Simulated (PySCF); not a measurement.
# Si3H8O: electronic excitations at several levels of theory, part 2 of 2

PySCF 2.14.0. Atoms count from 0. Earlier steps stand in the parts before.

## 10. Ultraviolet spectrum: LC-wPBE/def2-SVPD

What the job is given:

```
{"job": {"kind": "uv", "xc": "LC-wPBE", "basis": "def2-SVPD", "ip": true}, "charge": 0, "multiplicity": 1}
Si     2.470643     0.404932     0.105056
O      0.827537     0.191854     0.103269
Si    -0.451027    -0.871048     0.105487
Si    -2.407332     0.375309    -0.214068
H      2.950578     0.651380    -1.286829
H      3.155637    -0.807267     0.651053
H      2.801451     1.583733     0.955116
H     -0.288620    -1.885104    -0.985138
H     -0.502893    -1.609510     1.406958
H     -3.594871    -0.535838    -0.229055
H     -2.346688     1.108638    -1.515831
H     -2.574866     1.364671     0.894613
```

With the program's defaults for keys left out, this is: TDDFT LC-wPBE/def2-SVPD, vertical, gas phase, core orbitals frozen in the response.

Output:

```text
coarse grid: 10920 points
cycle   1  E = -947.6624043621  dE = -1.966e-01  |g| = 6.870e-01  |ddm| = 3.594e+00
cycle   2  E = -947.6424150340  dE =  1.999e-02  |g| = 8.120e-01  |ddm| = 1.340e+00
cycle   3  E = -947.7627767117  dE = -1.204e-01  |g| = 4.840e-02  |ddm| = 6.328e-01
cycle   4  E = -947.7636866924  dE = -9.100e-04  |g| = 1.137e-02  |ddm| = 1.748e-01
cycle   5  E = -947.7637363767  dE = -4.968e-05  |g| = 1.705e-03  |ddm| = 5.200e-02
cycle   6  E = -947.7637369346  dE = -5.579e-07  |g| = 4.722e-04  |ddm| = 1.183e-02
final grid: 89968 points
cycle   7  E = -947.9263617637  dE = -1.808e-05  |g| = 1.941e-03  |ddm| = 4.660e-02
cycle   8  E = -947.9263625295  dE = -7.658e-07  |g| = 1.380e-03  |ddm| = 4.831e-03
cycle   9  E = -947.9263628482  dE = -3.187e-07  |g| = 4.716e-04  |ddm| = 1.549e-03
cycle  10  E = -947.9263629049  dE = -5.671e-08  |g| = 8.282e-05  |ddm| = 8.822e-04
cycle  11  E = -947.9263629104  dE = -5.564e-09  |g| = 1.385e-05  |ddm| = 4.122e-04
cycle  12  E = -947.9263629106  dE = -1.696e-10  |g| = 3.857e-06  |ddm| = 7.689e-05
converged SCF energy = -947.9263629106

Static polarisability (au): isotropic 86.845, principal 77.320 82.335 100.880

Singlet excitations
state   eV       nm        f      main configurations
  1   6.7247    184.4   0.01332   H->L 0.83
  2   7.4140    167.2   0.00434   H-1->L 0.85
  3   7.6009    163.1   0.03360   H->L+3 0.79
  4   8.0200    154.6   0.00262   H-2->L 0.36, H->L+1 0.27, H->L+4 0.10
  5   8.1744    151.7   0.00765   H->L+1 0.35, H-2->L 0.26, H->L+5 0.10
  6   8.3357    148.7   0.48228   H->L+2 0.48, H->L+5 0.19, H->L+4 0.11
  7   8.3575    148.4   0.00052   H-3->L 0.36, H-1->L+6 0.19, H-5->L 0.15
  8   8.6718    143.0   0.20498   H->L+5 0.32, H->L+2 0.22, H->L+6 0.11
  9   8.9499    138.5   0.07991   H-1->L+2 0.18, H->L+7 0.13, H-1->L+3 0.12
 10   8.9710    138.2   0.05920   H-1->L+3 0.22, H->L+7 0.13, H-1->L+1 0.12

Triplet excitations (Tamm-Dancoff, eV): 5.9133 6.4635 6.9683 7.2408
Vertical ionisation energy (delta-SCF) = 10.2307 eV
```

Wall time 84 s (1 thread of Arm Neoverse N1, shared host); peak memory 0.74 GiB.

Key values: HOMO -10.61 eV, LUMO 1.58 eV; lowest singlet 6.72 eV.

## 11. Ultraviolet spectrum: PBE0/6-31G*

The job, as its differences from that of step 10:

```diff
@@ -1,2 +1,2 @@
-{"job": {"kind": "uv", "xc": "LC-wPBE", "basis": "def2-SVPD", "ip": true}, "charge": 0, "multiplicity": 1}
+{"job": {"kind": "uv", "xc": "PBE0", "basis": "6-31G*"}, "charge": 0, "multiplicity": 1}
 Si     2.470643     0.404932     0.105056
```

Method: TDDFT PBE0/6-31G*, vertical, gas phase, core orbitals frozen in the response.

Output:

```text
coarse grid: 10920 points
cycle   1  E = -948.0118030737  dE = -6.895e-02  |g| = 6.962e-01  |ddm| = 2.886e+00
cycle   2  E = -947.7932207783  dE =  2.186e-01  |g| = 1.248e+00  |ddm| = 1.540e+00
cycle   3  E = -948.1038084295  dE = -3.106e-01  |g| = 4.554e-02  |ddm| = 1.119e+00
cycle   4  E = -948.1043498395  dE = -5.414e-04  |g| = 1.483e-02  |ddm| = 8.337e-02
cycle   5  E = -948.1044379741  dE = -8.813e-05  |g| = 1.425e-03  |ddm| = 2.584e-02
cycle   6  E = -948.1044386739  dE = -6.998e-07  |g| = 4.657e-04  |ddm| = 2.643e-03
final grid: 89968 points
cycle   7  E = -948.0482269207  dE = -1.944e-06  |g| = 4.158e-03  |ddm| = 6.771e-03
cycle   8  E = -948.0482212927  dE =  5.628e-06  |g| = 6.828e-03  |ddm| = 7.960e-03
cycle   9  E = -948.0482301426  dE = -8.850e-06  |g| = 1.400e-04  |ddm| = 5.065e-03
cycle  10  E = -948.0482301484  dE = -5.848e-09  |g| = 3.057e-05  |ddm| = 2.073e-04
cycle  11  E = -948.0482301488  dE = -3.224e-10  |g| = 6.420e-06  |ddm| = 4.949e-05
converged SCF energy = -948.0482301488

Static polarisability (au): isotropic 71.559, principal 62.144 66.900 85.632

Singlet excitations
state   eV       nm        f      main configurations
  1   6.3270    196.0   0.00832   H->L 0.98
  2   6.8233    181.7   0.00017   H-1->L 0.98
  3   7.6136    162.8   0.02912   H->L+1 0.92
  4   7.6671    161.7   0.00932   H-2->L 0.81, H->L+3 0.12
  5   8.0104    154.8   0.36505   H->L+2 0.81
  6   8.0371    154.3   0.01845   H-3->L 0.62, H-1->L+3 0.16, H-1->L+2 0.09
  7   8.1084    152.9   0.05134   H->L+3 0.79, H-2->L 0.11
  8   8.3953    147.7   0.00418   H-1->L+2 0.64, H-3->L 0.20
  9   8.4195    147.3   0.04132   H-1->L+1 0.48, H-1->L+3 0.27
 10   8.4623    146.5   0.03066   H-1->L+1 0.37, H-1->L+3 0.28, H-1->L+2 0.19

Triplet excitations (Tamm-Dancoff, eV): 5.7664 6.5181 6.7042 6.9498
```

Run time: 9.7 s. Hardware: 1 thread of Arm Neoverse N1, shared host; peak memory 0.47 GiB.

This run: HOMO -7.90 eV, LUMO -0.24 eV; lowest singlet 6.33 eV.

## 12. Ultraviolet spectrum: PBE0/def2-SVP

The job, as its differences from that of step 11:

```diff
@@ -1,2 +1,2 @@
-{"job": {"kind": "uv", "xc": "PBE0", "basis": "6-31G*"}, "charge": 0, "multiplicity": 1}
+{"job": {"kind": "uv", "xc": "PBE0", "basis": "def2-SVP"}, "charge": 0, "multiplicity": 1}
 Si     2.470643     0.404932     0.105056
```

With the program's defaults for keys left out, this is: TDDFT PBE0/def2-SVP, vertical, gas phase, core orbitals frozen in the response.

Output:

```text
coarse grid: 10920 points
cycle   1  E = -947.5605378601  dE = -8.701e-02  |g| = 6.923e-01  |ddm| = 3.063e+00
cycle   2  E = -947.3492429369  dE =  2.113e-01  |g| = 1.233e+00  |ddm| = 1.579e+00
cycle   3  E = -947.6510661952  dE = -3.018e-01  |g| = 5.232e-02  |ddm| = 1.143e+00
cycle   4  E = -947.6517809818  dE = -7.148e-04  |g| = 1.702e-02  |ddm| = 9.713e-02
cycle   5  E = -947.6518923221  dE = -1.113e-04  |g| = 1.914e-03  |ddm| = 2.946e-02
cycle   6  E = -947.6518935789  dE = -1.257e-06  |g| = 5.671e-04  |ddm| = 3.452e-03
final grid: 89968 points
cycle   7  E = -947.7743767445  dE = -2.259e-06  |g| = 5.393e-03  |ddm| = 1.255e-02
cycle   8  E = -947.7743671769  dE =  9.568e-06  |g| = 8.895e-03  |ddm| = 1.056e-02
cycle   9  E = -947.7743821106  dE = -1.493e-05  |g| = 1.857e-04  |ddm| = 6.762e-03
cycle  10  E = -947.7743821224  dE = -1.178e-08  |g| = 2.856e-05  |ddm| = 2.939e-04
cycle  11  E = -947.7743821226  dE = -2.915e-10  |g| = 7.654e-06  |ddm| = 5.477e-05
converged SCF energy = -947.7743821226

Static polarisability (au): isotropic 78.493, principal 70.484 74.252 90.743

Singlet excitations
state   eV       nm        f      main configurations
  1   6.4434    192.4   0.01424   H->L 0.98
  2   6.9400    178.7   0.00079   H-1->L 0.97
  3   7.4594    166.2   0.03667   H->L+1 0.93
  4   7.7782    159.4   0.00422   H-2->L 0.81
  5   8.1039    153.0   0.00991   H-3->L 0.77, H-1->L+2 0.13
  6   8.1443    152.2   0.07069   H-1->L+1 0.53, H->L+2 0.36, H-2->L 0.09
  7   8.2545    150.2   0.01790   H->L+2 0.32, H->L+3 0.30, H-1->L+1 0.27
  8   8.4063    147.5   0.19809   H->L+3 0.39, H-4->L 0.25, H->L+2 0.15
  9   8.4897    146.0   0.00588   H-5->L 0.39, H-1->L+2 0.34, H-3->L 0.13
 10   8.6966    142.6   0.03322   H->L+4 0.77, H->L+7 0.10

Triplet excitations (Tamm-Dancoff, eV): 5.7642 6.4306 6.6080 7.1610
```

It took 13 s on 1 thread of Arm Neoverse N1, shared host; peak memory 0.54 GiB.

This run: HOMO -8.00 eV, LUMO -0.22 eV; lowest singlet 6.44 eV.

## 13. Comparing the runs: electronic excitations

Excitations and ground-state properties, with basis size and wall time:

```tsv
run	lowest singlet (eV)	brightest (eV)	f	gap (eV)	α (Å³)	μ (D)	functions	time
LDA/def2-SVPD	5.43	6.70	0.115	5.26	14.27	0.33	159	1.8 min
PBE/def2-SVPD	5.58	6.79	0.125	5.43	13.88	0.31	159	2.6 min
B3LYP/def2-SVPD	6.11	7.37	0.289	7.09	13.34	0.35	159	88 s
PBE0/def2-SVPD	6.18	7.56	0.354	7.46	13.28	0.35	159	86 s
BHandHLYP/def2-SVPD	6.66	8.06	0.522	9.44	12.75	0.40	159	60 s
CAM-B3LYP/def2-SVPD	6.43	7.84	0.474	9.76	13.13	0.38	159	76 s
wB97X-D/def2-SVPD	6.48	7.94	0.437	11.03	13.13	0.37	159	71 s
LC-wPBE/def2-SVPD	6.72	8.34	0.482	12.18	12.87	0.38	159	84 s
PBE0/6-31G*	6.33	8.01	0.365	7.66	10.60	0.51	84	9.7 s
PBE0/def2-SVP	6.44	8.41	0.198	7.77	11.63	0.46	108	13 s
```

## 14. Results

The summary covers parts 1 to 2.

```
                                quantity                                             value
                             point group                                                C1
    rotational constants (main isotopes)                              9.63, 1.22, 1.13 GHz
          lowest singlet (LDA/def2-SVPD)                       5.43 eV (228 nm), f = 0.004
brightest single state of those computed                       state 6, 6.70 eV, f = 0.115
                          lowest triplet                                           5.11 eV
       vertical ionisation energy (ΔSCF)                                           9.54 eV
       vertical electron affinity (ΔSCF)  -0.45 eV (unbound: the value hangs on the basis)
             range of the lowest singlet                                   5.43 to 6.72 eV
```

Single values in the summary come from the first run of each kind that ended normally (LDA/def2-SVPD), which need not be the best level. Relaxing lowered the energy by 0.350 eV in 12 steps; the close pair that moved most is Si2–Si3, from 2.264 to 2.342 Å. The first singlet state (HOMO→LUMO 0.98) lies at 5.43 eV and is weak; of the 10 states computed, the strongest absorption comes from states 8 to 9 together at 6.87 eV. The lowest triplet lies 0.32 eV below the lowest singlet (triplets in Tamm-Dancoff, singlets in full TDDFT). ΔSCF puts the ionisation energy at 9.54 eV, 2.65 eV above −ε(HOMO). The lowest singlet runs from 5.43 eV (LDA/def2-SVPD) to 6.72 eV (LC-wPBE/def2-SVPD), while the orbital gap spans 5.26 to 12.18 eV. The lowest state need not be the same one in every run. The runs solved for a few states only, so the brightest column depends on that window.
